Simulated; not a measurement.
# C2H8BFSi: molecular dynamics, part 2 of 2

Purpose: to follow the molecule's vibrations and see whether its bonds hold. The start is relaxed first. Runs: 250 steps of 1 fs at constant energy, with velocities drawn for 300 K; 250 steps of 0.5 fs at constant energy, with velocities drawn for 700 K. SMILES of the start: B[Si](C)(C)F.

RKS BHLYP-D4/6-31G. The steps go on from the part before.

## (6) What the atoms did

One step in 10; energies are changes from step 0:

| time (fs) | T (K) | potential energy change (meV/atom) | total energy change (meV/atom) |
| --- | --- | --- | --- |
| 0.0 | 300 | 0.0 | 0.00 |
| 10.0 | 179 | 13.4 | 0.12 |
| 20.0 | 170 | 14.4 | 0.22 |
| 30.0 | 130 | 19.0 | 0.38 |
| 40.0 | 93 | 23.2 | 0.56 |
| 50.0 | 123 | 19.9 | 0.58 |
| 60.0 | 152 | 16.7 | 0.55 |
| 70.0 | 178 | 13.8 | 0.49 |
| 80.0 | 149 | 16.9 | 0.46 |
| 90.0 | 169 | 14.7 | 0.41 |
| 100.0 | 127 | 19.3 | 0.40 |
| 110.0 | 119 | 20.3 | 0.44 |
| 120.0 | 177 | 13.9 | 0.50 |
| 130.0 | 105 | 21.9 | 0.64 |
| 140.0 | 170 | 14.9 | 0.70 |
| 150.0 | 142 | 18.0 | 0.74 |
| 160.0 | 110 | 21.5 | 0.73 |
| 170.0 | 128 | 19.5 | 0.70 |
| 180.0 | 105 | 21.9 | 0.61 |
| 190.0 | 152 | 16.6 | 0.43 |
| 200.0 | 141 | 17.8 | 0.41 |
| 210.0 | 187 | 12.6 | 0.28 |
| 220.0 | 139 | 17.9 | 0.26 |
| 230.0 | 184 | 13.0 | 0.29 |
| 240.0 | 159 | 15.7 | 0.33 |
| 250.0 | 136 | 18.3 | 0.39 |

time (fs), T (K) and a bar:
```
      0.0        300 ##############################
     11.0        181 ##############
     22.0        152 ##########
     33.0        129 ######
     43.0         82 
     54.0        150 #########
     65.0        152 ##########
     76.0        127 ######
     87.0        177 #############
     98.0        122 ######
    109.0        107 ###
    120.0        177 #############
    130.0        105 ###
    141.0        196 ################
    152.0        206 #################
    163.0        162 ###########
    174.0        204 #################
    185.0        110 ####
    196.0        101 ###
    207.0        157 ##########
    217.0        103 ###
    228.0        178 #############
    239.0        160 ###########
    250.0        136 #######
```

Maxima of the velocity power spectrum (cm⁻¹, relative height; resolution about 270 cm⁻¹): 230 (100), 600 (52), 930 (66), 1430 (33), 3240 (78).

## (7) Snapshots as a file

Extended XYZ, with forces in eV/Å:

```xyz
13
time_fs=31.0 T=159 dE=0.2019
B    -0.678    1.943   -0.398    0.348    0.691    0.372
Si    0.228    0.147   -0.275    0.262   -0.060    0.040
C     1.303   -0.274    1.248   -0.443    0.264    0.375
C    -0.887   -1.285   -0.784    0.375    0.731    0.041
F     1.283    0.132   -1.613    0.318    0.037   -0.054
H    -1.381    2.371    0.458   -0.163   -0.211   -0.015
H    -0.442    2.718   -1.283   -0.106   -0.459    0.076
H     2.146    0.388    1.352    0.214    0.366   -0.105
H     1.717   -1.271    1.184   -0.115   -0.261   -0.217
H     0.737   -0.209    2.184   -0.008   -0.035   -0.308
H    -0.178   -2.042   -1.066   -0.067   -0.590   -0.197
H    -1.587   -1.651   -0.063   -0.275   -0.159    0.346
H    -1.400   -0.925   -1.660   -0.341   -0.312   -0.354
13
time_fs=62.0 T=167 dE=0.1936
B    -0.702    1.936   -0.366    0.620    0.224    0.483
Si    0.244    0.142   -0.305   -0.712   -0.675   -0.015
C     1.285   -0.279    1.230   -1.370    0.650    0.254
C    -0.945   -1.309   -0.743    0.501    0.568   -0.548
F     1.347    0.171   -1.603    0.066    0.014   -0.055
H    -1.298    2.495    0.492   -0.202   -0.417    0.155
H    -0.506    2.606   -1.304   -0.076    0.085   -0.564
H     2.110    0.398    1.260    0.656    0.228    0.209
H     1.623   -1.296    1.212    0.225   -0.401   -0.056
H     0.666   -0.117    2.132    0.411   -0.159   -0.407
H    -0.358   -2.126   -1.108    0.621   -0.545   -0.012
H    -1.566   -1.691    0.034   -0.347    0.060    0.764
H    -1.567   -1.061   -1.584   -0.394    0.369   -0.209
13
time_fs=94.0 T=159 dE=0.2063
B    -0.711    1.845   -0.293    0.257    1.250    0.115
Si    0.270    0.132   -0.398   -1.093   -0.737    0.403
C     1.187   -0.252    1.185   -0.961    0.747    0.941
C    -1.006   -1.275   -0.645    0.123    0.441   -0.600
F     1.451    0.195   -1.594    0.239   -0.159   -0.526
H    -1.192    2.142    0.762   -0.174   -0.155   -0.258
H    -0.734    2.694   -1.147   -0.151   -0.479    0.211
H     1.977    0.456    1.254    0.768    0.610    0.352
H     1.636   -1.214    1.198    0.151   -0.892    0.005
H     0.527   -0.115    2.080    0.619   -0.268   -0.909
H    -0.489   -2.202   -0.828    0.102   -0.339   -0.256
H    -1.565   -1.403    0.261   -0.171    0.065    0.616
H    -1.739   -1.090   -1.429    0.292   -0.084   -0.095
13
time_fs=125.0 T=116 dE=0.2686
B    -0.795    1.897   -0.245    1.109   -0.712    0.127
Si    0.297    0.140   -0.409   -0.945   -0.056    0.469
C     1.192   -0.248    1.238   -1.160    0.360    0.595
C    -1.009   -1.256   -0.656    1.243    1.019   -0.965
F     1.466    0.137   -1.651   -0.161    0.013    0.168
H    -1.363    1.960    0.784   -0.369    0.091    0.113
H    -0.812    2.804   -0.987   -0.126    0.119   -0.264
H     1.886    0.533    1.425    0.734    0.682    0.295
H     1.736   -1.159    1.216    0.468   -0.864   -0.312
H     0.534   -0.313    2.142    0.233    0.201   -1.107
H    -0.534   -2.211   -0.684    0.233   -0.659    0.099
H    -1.602   -1.156    0.213   -0.979   -0.220    0.710
H    -1.572   -1.132   -1.571   -0.280    0.027    0.072
13
time_fs=156.0 T=159 dE=0.2091
B    -0.728    1.858   -0.271   -0.251    0.464    0.058
Si    0.274    0.169   -0.319   -0.220   -0.669   -0.373
C     1.250   -0.221    1.223   -1.167    0.100    0.652
C    -0.912   -1.220   -0.754    0.012    0.368   -0.490
F     1.339    0.080   -1.642    0.307    0.290   -0.001
H    -1.606    1.967    0.548    0.334    0.194   -0.404
H    -0.472    2.691   -1.079   -0.319    0.159    0.239
H     1.895    0.577    1.501    0.404    0.695    0.372
H     1.871   -1.049    0.999    0.491   -1.035    0.071
H     0.552   -0.449    2.061    0.727    0.097   -0.660
H    -0.451   -2.174   -0.660    0.504   -0.700   -0.129
H    -1.785   -1.245   -0.166   -1.023    0.115    1.045
H    -1.271   -1.089   -1.764    0.201   -0.077   -0.381
13
time_fs=188.0 T=158 dE=0.2042
B    -0.674    1.997   -0.314    0.504   -0.936   -0.514
Si    0.219    0.120   -0.288    0.411    0.167   -0.279
C     1.357   -0.203    1.255   -1.522   -0.102   -0.111
C    -0.949   -1.331   -0.814    0.976    0.541   -0.216
F     1.314    0.131   -1.622   -0.176    0.033    0.346
H    -1.618    2.211    0.333   -0.358    0.208    0.390
H    -0.275    2.819   -1.077   -0.006   -0.049    0.216
H     1.945    0.663    1.514    0.175    0.092   -0.046
H     1.982   -1.048    1.042    0.492   -0.245   -0.165
H     0.738   -0.487    2.117    0.162    0.231   -0.198
H    -0.456   -2.288   -0.771    0.312   -0.258    0.406
H    -1.871   -1.383   -0.285   -0.635    0.048    0.379
H    -1.128   -1.195   -1.871   -0.336    0.270   -0.205
13
time_fs=219.0 T=128 dE=0.2489
B    -0.562    1.904   -0.273   -1.403    0.669   -0.117
Si    0.184    0.087   -0.358    1.389    1.064    0.298
C     1.249   -0.178    1.157    0.048   -0.185    0.740
C    -0.933   -1.332   -0.711    0.344    0.421   -0.003
F     1.360    0.209   -1.576    0.113   -0.318   -0.572
H    -1.572    2.145    0.344    0.508   -0.052   -0.035
H    -0.120    2.800   -0.914    0.170   -0.053    0.164
H     1.937    0.622    1.400   -0.173    0.383   -0.220
H     1.885   -1.039    1.041    0.054   -0.505   -0.145
H     0.621   -0.340    2.025   -0.051   -0.079    0.245
H    -0.349   -2.220   -0.602    0.034   -0.765   -0.276
H    -1.736   -1.339   -0.019   -0.761   -0.154    0.628
H    -1.328   -1.196   -1.692   -0.271   -0.426   -0.707
13
time_fs=250.0 T=136 dE=0.2382
B    -0.647    1.967   -0.182   -0.173   -0.460   -0.875
Si    0.237    0.124   -0.422    0.422    0.211    0.441
C     1.182   -0.208    1.233   -0.449   -0.010   -0.685
C    -0.961   -1.381   -0.641    1.172    0.704   -0.270
F     1.436    0.186   -1.669   -0.706   -0.126    0.428
H    -1.661    2.112    0.393   -0.168   -0.253    0.472
H    -0.279    2.958   -0.702    0.459    0.089   -0.034
H     1.932    0.533    1.494    0.001   -0.158   -0.182
H     1.601   -1.203    1.200    0.443   -0.097   -0.040
H     0.435   -0.234    2.006   -0.315    0.135    0.471
H    -0.420   -2.305   -0.704    0.487   -0.361    0.172
H    -1.558   -1.391    0.234   -0.634   -0.088    0.868
H    -1.599   -1.375   -1.488   -0.539    0.413   -0.767
```

Reading of run 1. The temperature starts at 300 K and averages 152 K in the second half, where it ranges from 73 to 223 K. About half is expected from a start at a minimum: kinetic energy passes into potential energy until both shares match. The total energy strays from its start by at most 0.89 meV/atom, 5.4 % of the mean kinetic energy, which is poor: the step of 1 fs is too long for the fastest motion. The bonds all hold.

## (8) Run 2

250 steps of 0.5 fs at constant energy, with velocities drawn for 700 K, from the relaxed start.

input.yaml reads:

```yaml
crystal:
  periodic: [false, false, false]
  atoms:
    - { symbol: B, position_ang: [-0.68323, 1.916995, -0.281654] }
    - { symbol: Si, position_ang: [0.249425, 0.133309, -0.35084] }
    - { symbol: C, position_ang: [1.240951, -0.220872, 1.224004] }
    - { symbol: C, position_ang: [-0.953183, -1.284024, -0.717738] }
    - { symbol: F, position_ang: [1.378364, 0.138134, -1.629005] }
    - { symbol: H, position_ang: [-1.495575, 2.112226, 0.562166] }
    - { symbol: H, position_ang: [-0.459779, 2.78939, -1.051572] }
    - { symbol: H, position_ang: [1.983424, 0.549515, 1.409931] }
    - { symbol: H, position_ang: [1.760639, -1.170922, 1.132925] }
    - { symbol: H, position_ang: [0.579357, -0.273434, 2.085342] }
    - { symbol: H, position_ang: [-0.41187, -2.223739, -0.787417] }
    - { symbol: H, position_ang: [-1.691735, -1.372039, 0.075395] }
    - { symbol: H, position_ang: [-1.476389, -1.12934, -1.656736] }
basis:
  gaussian: { orbitals: "6-31G" }
hamiltonian:
  xc: { name: BHLYP }
  dispersion: d4
md:
  timestep: 0.5
  n_steps: 250
  ensemble: nve
  temperature: 700.0
  initial_velocities: maxwell_boltzmann
  seed: 337387
scf:
  lower_state_search: "off"
```

Command:

```console
$ dft run input.yaml --threads 1 --pin off --max-ram 2048MiB --backend cpu --events-out ev --progress --plain --runs-dir out
```

Standard output, cut to the lines that bear on the results:

```text
Warning: RAYON_NUM_THREADS=1 ignored (pool sized by the plan → 1); use --threads N
[...]
Functional definition: BHLYP
[...]
919 factors; integrals over basis functions are off by at most 2.0e-4 eV
[...]
mean field -13471.02521011 eV, -495.0510454825 hartree, gradient 4.2e-6 eV, S^2 0.000000; 0 other end points of the search recorded, 0 dependent functions left out
[...]
reference -13471.02537592 eV, -495.0510515760 hartree; 24, 24 occupied and 41, 41 virtual orbitals, 919 factors
[...]
md step    51: t =    25.50 fs  T =   380.2 K  F+E_penalty+E_count = -13470.87287552 eV  E_kin = 0.540533 eV  conserved = -13470.33234256 eV  (19 SCF iters, 3 dispersion substeps)
[...]
md step    68: t =    34.00 fs  T =   277.7 K  F+E_penalty+E_count = -13470.72474447 eV  E_kin = 0.394877 eV  conserved = -13470.32986793 eV  (19 SCF iters, 3 dispersion substeps)
md step    69: t =    34.50 fs  T =   279.2 K  F+E_penalty+E_count = -13470.72724209 eV  E_kin = 0.397048 eV  conserved = -13470.33019406 eV  (18 SCF iters, 3 dispersion substeps)
```

## (9) The output, continued: dynamics from the start

The log, continued, cut to the lines that bear on the results:

```text
md step    70: t =    35.00 fs  T =   292.0 K  F+E_penalty+E_count = -13470.74595606 eV  E_kin = 0.415164 eV  conserved = -13470.33079256 eV  (18 SCF iters, 3 dispersion substeps)
[...]
md step    93: t =    46.50 fs  T =   235.1 K  F+E_penalty+E_count = -13470.66612727 eV  E_kin = 0.334343 eV  conserved = -13470.33178440 eV  (19 SCF iters, 3 dispersion substeps)
[...]
md step   139: t =    69.50 fs  T =   305.3 K  F+E_penalty+E_count = -13470.76464166 eV  E_kin = 0.434142 eV  conserved = -13470.33049929 eV  (19 SCF iters, 3 dispersion substeps)
[...]
md step   160: t =    80.00 fs  T =   205.6 K  F+E_penalty+E_count = -13470.62202200 eV  E_kin = 0.292346 eV  conserved = -13470.32967622 eV  (19 SCF iters, 3 dispersion substeps)
md step   161: t =    80.50 fs  T =   225.5 K  F+E_penalty+E_count = -13470.65049194 eV  E_kin = 0.320626 eV  conserved = -13470.32986639 eV  (19 SCF iters, 3 dispersion substeps)
```

## (10) More of the same log: dynamics from the start

The log, continued, cut to the lines that bear on the results:

```text
md step   162: t =    81.00 fs  T =   259.6 K  F+E_penalty+E_count = -13470.69966895 eV  E_kin = 0.369103 eV  conserved = -13470.33056603 eV  (19 SCF iters, 3 dispersion substeps)
[...]
md step   180: t =    90.00 fs  T =   368.6 K  F+E_penalty+E_count = -13470.85407749 eV  E_kin = 0.524064 eV  conserved = -13470.33001399 eV  (19 SCF iters, 3 dispersion substeps)
[...]
Atom 10 at    -0.730613    -2.124009    -0.616678 Å, force     0.462350    -0.659946     0.005569 eV/Å
Atom 11 at    -1.904175    -1.024155    -0.145255 Å, force    -1.617738     0.486999     0.848023 eV/Å
Atom 12 at    -1.367430    -1.077736    -1.847252 Å, force    -0.053472     0.231562     0.527146 eV/Å
Dipole moment:    -0.335125     0.039128     0.482368 e Å
Checks for a lower state left out: stability, starts, cluster_reference, orbital_swaps, neighbouring_geometries, increment
```

Wall time 6.5 min (1 thread of Intel Xeon 6975P-C (Granite Rapids), shared host); peak memory 0.15 GiB.

## (11) The trajectory

One step in 10; energies are changes from step 0:

| time (fs) | T (K) | potential energy change (meV/atom) | total energy change (meV/atom) |
| --- | --- | --- | --- |
| 0.0 | 700 | 0.0 | 0.00 |
| 5.0 | 458 | 26.6 | 0.15 |
| 10.0 | 419 | 30.9 | 0.10 |
| 15.0 | 338 | 39.7 | 0.15 |
| 20.0 | 413 | 31.5 | 0.07 |
| 25.0 | 372 | 36.0 | 0.15 |
| 30.0 | 343 | 39.2 | 0.17 |
| 35.0 | 292 | 44.9 | 0.23 |
| 40.0 | 280 | 46.2 | 0.23 |
| 45.0 | 244 | 50.1 | 0.20 |
| 50.0 | 224 | 52.3 | 0.25 |
| 55.0 | 293 | 44.8 | 0.25 |
| 60.0 | 290 | 45.1 | 0.33 |
| 65.0 | 358 | 37.7 | 0.26 |
| 70.0 | 296 | 44.5 | 0.27 |
| 75.0 | 259 | 48.5 | 0.25 |
| 80.0 | 206 | 54.4 | 0.32 |
| 85.0 | 340 | 39.6 | 0.29 |
| 90.0 | 369 | 36.5 | 0.29 |
| 95.0 | 448 | 27.8 | 0.25 |
| 100.0 | 323 | 41.5 | 0.26 |
| 105.0 | 302 | 43.8 | 0.29 |
| 110.0 | 323 | 41.5 | 0.28 |
| 115.0 | 424 | 30.4 | 0.24 |
| 120.0 | 494 | 22.8 | 0.18 |
| 125.0 | 393 | 33.7 | 0.15 |

time (fs), T (K) and a bar:
```
      0.0        700 ##############################
      5.5        448 ################
     11.0        412 ##############
     16.5        306 ########
     21.5        412 ##############
     27.0        327 #########
     32.5        352 ##########
     38.0        279 ######
     43.5        259 #####
     49.0        174 
     54.5        273 ######
     60.0        290 #######
     65.0        358 ##########
     70.5        296 #######
     76.0        266 #####
     81.5        300 #######
     87.0        424 ##############
     92.5        466 #################
     98.0        427 ##############
    103.5        335 #########
    108.5        388 ############
    114.0        447 ################
    119.5        525 ####################
    125.0        393 ############
```

Maxima of the velocity power spectrum (cm⁻¹, relative height; resolution about 530 cm⁻¹): 600 (100), 1530 (32), 2670 (16), 3200 (49).

## (12) Snapshots as a file

Extended XYZ, with forces in eV/Å:

```xyz
13
time_fs=15.5 T=336 dE=0.5186
B    -0.615    2.122   -0.288   -0.516   -0.676    1.191
Si    0.210    0.106   -0.362   -0.292    0.845   -0.790
C     1.201   -0.251    1.199    0.862    0.210    0.512
C    -0.956   -1.439   -0.684    0.854   -0.043    0.158
F     1.402    0.187   -1.634   -0.733   -0.293    0.646
H    -1.197    2.395    0.786    0.614   -0.344   -1.079
H    -0.590    3.034   -1.076    0.230   -0.688    0.080
H     1.893    0.558    1.442   -0.367    0.214   -0.007
H     1.889   -1.082    1.046   -0.408   -0.302   -0.092
H     0.592   -0.443    2.087    0.029   -0.001   -0.346
H    -0.386   -2.355   -0.461    0.199    0.474   -0.276
H    -1.773   -1.509    0.054   -0.030    0.527   -0.891
H    -1.224   -1.489   -1.755   -0.440    0.077    0.893
13
time_fs=31.0 T=402 dE=0.4245
B    -0.525    2.076   -0.235    0.102   -0.415   -0.321
Si    0.150    0.141   -0.412    0.773   -0.656    1.630
C     1.201   -0.259    1.182   -1.096   -0.082   -0.603
C    -0.861   -1.478   -0.654   -0.360    1.065   -0.315
F     1.359    0.208   -1.586    0.204    0.132   -0.820
H    -0.805    2.612    0.815    0.044   -0.309   -0.751
H    -0.412    2.628   -1.293   -0.243    0.367    0.534
H     1.743    0.596    1.567    0.144   -0.122    0.009
H     1.863   -1.098    0.959    0.015    0.303    0.127
H     0.457   -0.585    1.913    0.321    0.047    0.203
H    -0.311   -2.304   -0.238    0.163   -0.173    0.220
H    -1.797   -1.334   -0.138   -0.262   -0.282    0.394
H    -1.129   -1.721   -1.672    0.196    0.125   -0.307
13
time_fs=47.0 T=220 dE=0.6845
B    -0.424    1.964   -0.287   -0.667    1.044   -0.685
Si    0.144    0.136   -0.364    0.423   -0.133   -0.688
C     1.112   -0.255    1.141    0.529   -0.012    1.314
C    -0.819   -1.413   -0.628   -1.249   -0.920   -0.806
F     1.320    0.235   -1.608   -0.013   -0.279   -0.057
H    -0.627    2.483    0.700   -0.346    0.452    1.536
H    -0.479    2.711   -1.176    0.038    0.088   -0.752
H     1.611    0.634    1.527    0.207   -0.357    0.054
H     1.828   -1.005    0.843    0.587   -0.058    0.099
H     0.540   -0.710    1.958   -0.102    0.344   -0.323
H    -0.137   -2.114   -0.129   -0.971   -0.342   -0.059
H    -1.891   -1.465   -0.310    1.329    0.043    0.321
H    -0.868   -1.700   -1.680    0.235    0.130    0.046
13
time_fs=62.5 T=435 dE=0.3785
B    -0.478    2.089   -0.324   -0.138   -1.552    0.781
Si    0.186    0.111   -0.341    0.637    0.305   -0.450
C     1.169   -0.256    1.229    0.638   -0.363    0.493
C    -0.848   -1.463   -0.684    0.463    0.875   -0.907
F     1.288    0.233   -1.652    0.079   -0.248    0.063
H    -0.715    2.444    0.781   -0.109    0.503   -0.128
H    -0.544    2.758   -1.276   -0.013    0.280   -0.247
H     1.656    0.578    1.720   -0.091    0.326   -0.205
H     1.973   -1.000    1.082   -0.618    0.231   -0.165
H     0.466   -0.664    1.953   -0.007   -0.128    0.058
H    -0.502   -2.358   -0.214    0.642   -0.288    0.319
H    -1.837   -1.312   -0.349   -1.294    0.116    0.162
H    -0.842   -1.611   -1.767   -0.191   -0.056    0.226
13
time_fs=78.0 T=248 dE=0.6448
B    -0.581    2.073   -0.277    0.271    0.378   -0.396
Si    0.257    0.108   -0.342   -1.186    0.099    1.215
C     1.239   -0.261    1.361   -0.774    0.893   -1.635
C    -0.934   -1.423   -0.781   -0.167   -0.008    1.747
F     1.273    0.202   -1.694    0.419   -0.035    0.014
H    -0.951    2.845    0.621    0.318   -1.234   -0.547
H    -0.550    2.610   -1.370   -0.127   -0.327    0.544
H     1.722    0.649    1.712   -0.229   -0.090    0.066
H     2.010   -0.984    1.190    0.200   -0.625    0.119
H     0.480   -0.597    2.065    0.265   -0.075    0.082
H    -0.539   -2.291   -0.212    0.078    0.435   -0.603
H    -1.977   -1.335   -0.347    1.157    0.310   -1.005
H    -0.918   -1.663   -1.848   -0.225    0.280    0.399
13
time_fs=94.0 T=474 dE=0.3233
B    -0.600    1.904   -0.318   -0.843    0.335   -0.480
Si    0.261    0.117   -0.279    0.919   -0.149   -1.589
C     1.231   -0.232    1.292    0.533   -0.766    0.258
C    -0.920   -1.265   -0.762    1.224    0.286   -1.613
F     1.294    0.163   -1.711   -0.330   -0.102    1.283
H    -1.130    2.313    0.661    0.099    0.230   -0.015
H    -0.781    2.479   -1.371    0.255   -0.209    0.684
H     1.734    0.674    1.600    0.360   -0.031    0.095
H     1.949   -1.080    1.236   -0.445    0.838   -0.210
H     0.543   -0.497    2.092   -0.198    0.076   -0.051
H    -0.587   -2.220   -0.417    0.111   -0.533    0.210
H    -1.911   -1.096   -0.512   -1.912    0.216    0.944
H    -0.924   -1.264   -1.866    0.228   -0.191    0.485
13
time_fs=109.5 T=344 dE=0.5096
B    -0.732    1.776   -0.339    0.820    0.175    0.361
Si    0.315    0.125   -0.308   -1.195    0.740    0.276
C     1.255   -0.195    1.235   -0.128   -0.089    1.355
C    -0.945   -1.142   -0.771   -1.963   -0.792    0.485
F     1.307    0.114   -1.617    1.739   -0.067   -1.427
H    -1.212    2.022    0.674   -0.884    0.411    0.832
H    -0.807    2.518   -1.214   -0.276    0.480   -0.762
H     1.937    0.576    1.586   -0.027   -0.033   -0.348
H     1.781   -1.107    1.091    0.861   -0.711   -0.042
H     0.576   -0.409    2.068   -0.064    0.232   -0.252
H    -0.653   -2.187   -0.553   -0.508    0.657    0.070
H    -1.970   -0.856   -0.337    1.588   -0.930   -0.398
H    -1.072   -1.063   -1.846    0.039   -0.074   -0.150
13
time_fs=125.0 T=393 dE=0.4385
B    -0.873    1.830   -0.264   -0.126   -0.654   -0.506
Si    0.312    0.161   -0.334   -0.120   -0.686    0.065
C     1.340   -0.247    1.271    0.076   -0.060   -1.252
C    -1.091   -1.132   -0.786    1.961    0.296   -1.081
F     1.468    0.060   -1.627   -0.685    0.327    0.650
H    -1.755    2.003    0.512    0.392   -0.149    0.494
H    -1.045    2.457   -1.238    0.305    0.393   -0.393
H     2.063    0.560    1.333    0.089    0.068    0.300
H     1.929   -1.192    1.221   -0.919    0.715    0.115
H     0.653   -0.182    2.107    0.236   -0.309    0.226
H    -0.731   -2.124   -0.617    0.462   -0.660    0.006
H    -1.904   -1.024   -0.145   -1.618    0.487    0.848
H    -1.367   -1.078   -1.847   -0.053    0.232    0.527
```

Reading of run 2. The temperature starts at 700 K and averages 371 K in the second half, where it ranges from 202 to 551 K. About half is expected from a start at a minimum: kinetic energy passes into potential energy until both shares match. The total energy strays from its start by at most 0.36 meV/atom, 0.9 % of the mean kinetic energy, so a step of 0.5 fs is short enough over this time. The bonding pattern survives the run.

## (13) Outcome

This closing draws on all 2 parts.

| quantity | value |
| --- | --- |
| relaxation of the start | 13 moves, 0.781 eV lower |
| run 1: length | 250 steps of 1 fs |
| run 1: temperature, first and last step | 300 and 136 K |
| run 1: temperature, second half | mean 152 K, from 73 to 223 K |
| run 1: potential energy, second half | +17 meV/atom from this run's first step |
| run 1: largest change of the total energy | 0.89 meV/atom |
| run 1: bonds formed or broken | 0 |
| run 2: length | 250 steps of 0.5 fs |
| run 2: temperature, first and last step | 700 and 393 K |
| run 2: temperature, second half | mean 371 K, from 202 to 551 K |
| run 2: potential energy, second half | +36 meV/atom from this run's first step |
| run 2: largest change of the total energy | 0.36 meV/atom |
| run 2: bonds formed or broken | 0 |

What this shows: Mean temperatures of the second halves: 152 K, 371 K. No bond formed or broke in any run. Averages from a run of 125 fs with 13 atoms are rough. The nuclei move classically, without zero-point motion, which matters most for hydrogen. The basis is very small, so the numbers are rough.
